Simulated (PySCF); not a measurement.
# C3H3Cl2FO: the cost of one run

Programs: PySCF 2.14.0, with density-fitted response routines of our own. Each step states its level of theory. These are calculated values for one molecule in the gas phase, unless marked as measured. Atoms are numbered from 0 throughout.

## (1) The molecule as given

10 atoms, charge 0, multiplicity 1; geometry from: GFN2-xTB. The atoms were then displaced at random by about 0.01 Å, so the start is not that level's minimum.

Bonds of the start (Å): F0–C1 1.34, C1–Cl2 1.77, C1–Cl3 1.77, C1–C4 1.52, C4–C5 1.47, C5–O6 1.39, O6–C4 1.39, C4–H7 1.08, C5–H8 1.09, C5–H9 1.08.

## (2) Optimising the geometry at PBE0-D3(BJ)/def2-SVP

The job: settings as JSON, then the geometry in Å.

```
{"job": {"xc": "PBE0", "basis": "def2-SVP", "d3": "d3bj", "grid": 1, "shake": 0.01, "kind": "geom"}, "charge": 0, "multiplicity": 1}
F     -1.861130    -0.656870    -1.220050
C     -1.186520    -0.056090    -0.226630
Cl    -1.444230     1.696690    -0.332440
Cl    -1.818870    -0.668980     1.308230
C      0.277430    -0.446630    -0.330740
C      1.299620     0.285890     0.436650
O      1.161240     0.438840    -0.939450
H      0.426540    -1.489840    -0.554430
H      2.187750    -0.248380     0.778400
H      1.008620     1.124430     1.059420
```

Started as:

```bash
OMP_NUM_THREADS=1 python probes_run.py task.json out
```

One launch serves the whole session: the jobs run in the order shown.

**Question.** How long does this first job take on 1 thread of Arm Neoverse V2, shared host, and how much memory does it need?

About 33 s, with a peak of 0.51 GiB.
